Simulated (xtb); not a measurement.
# C2H10GeSSi (SMILES C[SiH](C)[GeH2][SH]) at GFN0-xTB

What is the energy change on altering one bond length of C2H10GeSSi at GFN0-xTB? 

The calculation is run with xtb 6.7.1.

18 further runs of the same task are left out: 18 set aside as unsound or not needed.

## 1. The structure to begin with

The species is C2H10GeSSi (15 atoms), meant as a singlet with charge 0. As SMILES, `C[SiH](C)[GeH2][SH]`. Geometry: a GFN2-xTB relaxation, a rough one for these elements and not checked as a minimum. This is one conformer, not always the lowest.

Bond lengths: C1–Si2 1.903 Å, Si2–C3 1.898 Å, Si2–Ge4 2.382 Å, Ge4–S5 2.224 Å, C1–H6 1.086 Å, C1–H7 1.088 Å, C1–H8 1.087 Å, Si2–H9 1.471 Å, C3–H10 1.086 Å, C3–H11 1.086 Å, C3–H12 1.086 Å, Ge4–H13 1.517 Å, Ge4–H14 1.529 Å, S5–H15 1.326 Å. Some angles: C1–Si2–C3 110.6°, C1–Si2–Ge4 108.6°, C3–Si2–Ge4 108.2°, Si2–Ge4–S5 114.6°, C1–Si2–H9 109.9°, C3–Si2–H9 110.5°, Ge4–Si2–H9 109.0°, Si2–C1–H6 111.6°, Si2–C1–H7 111.2°, Si2–C1–H8 111.1°.

## 2. Energy and forces at GFN0-xTB

input.xyz

```xyz
15

C     -1.165470    -0.011230     1.431960
Si     0.492780     0.180670     0.518600
C      1.515980    -1.412240     0.649730
Ge     0.046930     0.591290    -1.785000
S     -1.224760     2.373040    -2.177490
H     -1.018580    -0.250100     2.480730
H     -1.765110    -0.805960     0.994360
H     -1.747380     0.905830     1.383490
H      1.241340     1.320090     1.072040
H      0.985630    -2.258310     0.221560
H      1.739690    -1.651070     1.684830
H      2.459230    -1.313780     0.120530
H      1.250030     0.895940    -2.656730
H     -0.609140    -0.546300    -2.568420
H     -2.201160     1.982140    -1.370200
```

Launch:

```console
$ xtb input.xyz --gfn 0 --grad --parallel 1 | tee xtb.out
```

Standard output, shortened:

```text
* xtb version 6.7.1
[...]
          :  # basis functions                  58          :
[...]
          :  # electrons                        32          :
[...]
 Zeroth order Hamiltonian       ...        0 min,  0.001 sec (  8.499%)
[...]
         ::                     SUMMARY                     ::
         :::::::::::::::::::::::::::::::::::::::::::::::::::::
         :: total energy             -16.989543690446 Eh    ::
         :: gradient norm              0.025943684230 Eh/a0 ::
         :: HOMO-LUMO gap              4.793923161970 eV    ::
         ::.................................................::
         :: H0 energy                -17.054449938687 Eh    ::
         :: repulsion energy           0.191538846587 Eh    ::
         :: electrostat energy        -0.122067848682 Eh    ::
         :: -> Gsolv                   0.000000000000 Eh    ::
         ::    -> Gsasa                0.000000000000 Eh    ::
         ::    -> Gshift               0.000000000000 Eh    ::
         :: dispersion energy         -0.004564749663 Eh    ::
         :: short-range corr.          0.000000000000 Eh    ::
         :: add. restraining           0.000000000000 Eh    ::
         :: total charge              -0.000000000000 e     ::
         :::::::::::::::::::::::::::::::::::::::::::::::::::::
[...]
        16        2.0000           -0.4045215             -11.0076 (HOMO)
        17                         -0.2283481              -6.2137 (LUMO)
[...]
     #   Z          covCN         q      C6AA      α(0)
     1   6 C        3.649    -0.705    43.976     9.631
     2  14 Si       3.588     0.467   139.432    21.900
     3   6 C        3.650    -0.708    44.136     9.647
     4  32 Ge       3.675     0.524   176.375    23.695
     5  16 S        1.811    -0.255   149.301    20.602
     6   1 H        0.925     0.184     1.186     1.703
     7   1 H        0.925     0.166     1.290     1.776
     8   1 H        0.925     0.164     1.300     1.783
     9   1 H        0.916    -0.114     6.080     3.857
    10   1 H        0.925     0.168     1.278     1.768
    11   1 H        0.925     0.184     1.184     1.702
    12   1 H        0.925     0.162     1.313     1.792
    13   1 H        0.934    -0.141     7.234     4.205
    14   1 H        0.930    -0.140     7.211     4.199
[...]
     #   Z sym  total        # sym  WBO       # sym  WBO       # sym  WBO
 ---------------------------------------------------------------------------
     1   6 C    3.892 --     2 Si   0.966     6 H    0.950     8 H    0.948
                             7 H    0.947
     2  14 Si   3.973 --     3 C    0.970     1 C    0.966     4 Ge   0.850
                             9 H    0.836
     3   6 C    3.889 --     2 Si   0.970    11 H    0.949    12 H    0.948
                            10 H    0.947
     4  32 Ge   4.041 --     5 S    1.195    13 H    0.887    14 H    0.878
                             2 Si   0.850
     5  16 S    2.212 --     4 Ge   1.195    15 H    0.909
     6   1 H    0.982 --     1 C    0.950
     7   1 H    0.982 --     1 C    0.947
     8   1 H    0.981 --     1 C    0.948
     9   1 H    0.927 --     2 Si   0.836
[...]
          | TOTAL ENERGY              -16.989543690446 Eh   |
          | GRADIENT NORM               0.025943684230 Eh/α |
          | HOMO-LUMO GAP               4.793923161970 eV   |
           -------------------------------------------------
[...]
```

Standard error:

```text
normal termination of xtb
```

Wall time 0.084 s (1 thread of Intel Xeon Platinum 8175M at 2.50GHz (Skylake/Cascade Lake), shared host).

## 3. The distorted shape

detailed.inp

```
$chrg 0
$spin 0
$end
```

geom.xyz

```xyz
15

C     -1.41422500    -0.04001700     1.56897400
Si     0.49278000     0.18067000     0.51860000
C      1.51598000    -1.41224000     0.64973000
Ge     0.04693000     0.59129000    -1.78500000
S     -1.22476000     2.37304000    -2.17749000
H     -1.26733500    -0.27888700     2.61774400
H     -2.01386500    -0.83474700     1.13137400
H     -1.99613500     0.87704300     1.52050400
H      1.24134000     1.32009000     1.07204000
H      0.98563000    -2.25831000     0.22156000
H      1.73969000    -1.65107000     1.68483000
H      2.45923000    -1.31378000     0.12053000
H      1.25003000     0.89594000    -2.65673000
H     -0.60914000    -0.54630000    -2.56842000
H     -2.20116000     1.98214000    -1.37020000
```

Launch:

```console
$ xtb geom.xyz -I detailed.inp --gfn0 --json --grad > xtb.out
```

Standard output, shortened:

```text
* xtb version 6.7.1
[...]
[WARNING] Please study the warnings concerning your input carefully
-1- prog_main_parseArguments: The use of '--gfn0' is discouraged, please use '--gfn 0' next time
########################################################################
[...]
          :  # basis functions                  58          :
[...]
          :  # electrons                        32          :
[...]
 Zeroth order Hamiltonian       ...        0 min,  0.001 sec (  7.050%)
[...]
         ::                     SUMMARY                     ::
         :::::::::::::::::::::::::::::::::::::::::::::::::::::
         :: total energy             -16.973185585238 Eh    ::
         :: gradient norm              0.045138044398 Eh/a0 ::
         :: HOMO-LUMO gap              3.933488119108 eV    ::
         ::.................................................::
         :: H0 energy                -17.029268932859 Eh    ::
         :: repulsion energy           0.181315823396 Eh    ::
         :: electrostat energy        -0.120727180680 Eh    ::
         :: -> Gsolv                   0.000000000000 Eh    ::
         ::    -> Gsasa                0.000000000000 Eh    ::
         ::    -> Gshift               0.000000000000 Eh    ::
         :: dispersion energy         -0.004505295095 Eh    ::
         :: short-range corr.          0.000000000000 Eh    ::
         :: add. restraining           0.000000000000 Eh    ::
         :: total charge              -0.000000000000 e     ::
         :::::::::::::::::::::::::::::::::::::::::::::::::::::
[...]
        16        2.0000           -0.4042109             -10.9991 (HOMO)
        17                         -0.2596578              -7.0656 (LUMO)
[...]
          | TOTAL ENERGY              -16.973185585238 Eh   |
          | GRADIENT NORM               0.045138044398 Eh/α |
          | HOMO-LUMO GAP               3.933488119108 eV   |
           -------------------------------------------------
[...]
```

Standard error:

```text
normal termination of xtb
```

It took 0.076 s on 1 thread of Intel Xeon Platinum 8175M at 2.50GHz (Skylake/Cascade Lake), shared host.

## 4. Summary of results

At GFN0-xTB:

```
                                                          quantity          value
                                         first shape: total energy   -16.98954 Eh
                                        first shape: dipole moment         3.90 D
                                          first shape: HOMO energy      -11.01 eV
                                          first shape: LUMO energy       -6.21 eV
                                        first shape: HOMO–LUMO gap        4.79 eV
                                    first shape: dispersion energy  -11.98 kJ/mol
                             first shape: largest force on an atom     0.785 eV/Å
                       first shape: mean polarisability (D4 model)    110.7 bohr³
                                     distorted shape: total energy   -16.97319 Eh
                                    distorted shape: dipole moment         3.27 D
                                      distorted shape: HOMO energy      -11.00 eV
                                      distorted shape: LUMO energy       -7.07 eV
                                    distorted shape: HOMO–LUMO gap        3.93 eV
                                distorted shape: dispersion energy  -11.83 kJ/mol
                         distorted shape: largest force on an atom     1.493 eV/Å
                   distorted shape: mean polarisability (D4 model)    111.9 bohr³
energy change with the C1–Si2 bond stretched from 1.903 to 2.188 Å       0.445 eV
```

In words: With the C1–Si2 bond stretched from 1.903 to 2.188 Å the energy rises by 0.45 eV (42.9 kJ/mol). The first shape isn't relaxed at this level, so the change isn't measured from a minimum. The largest force (first shape) is 0.79 eV/Å: the shape isn't a stationary point for this species at this level.
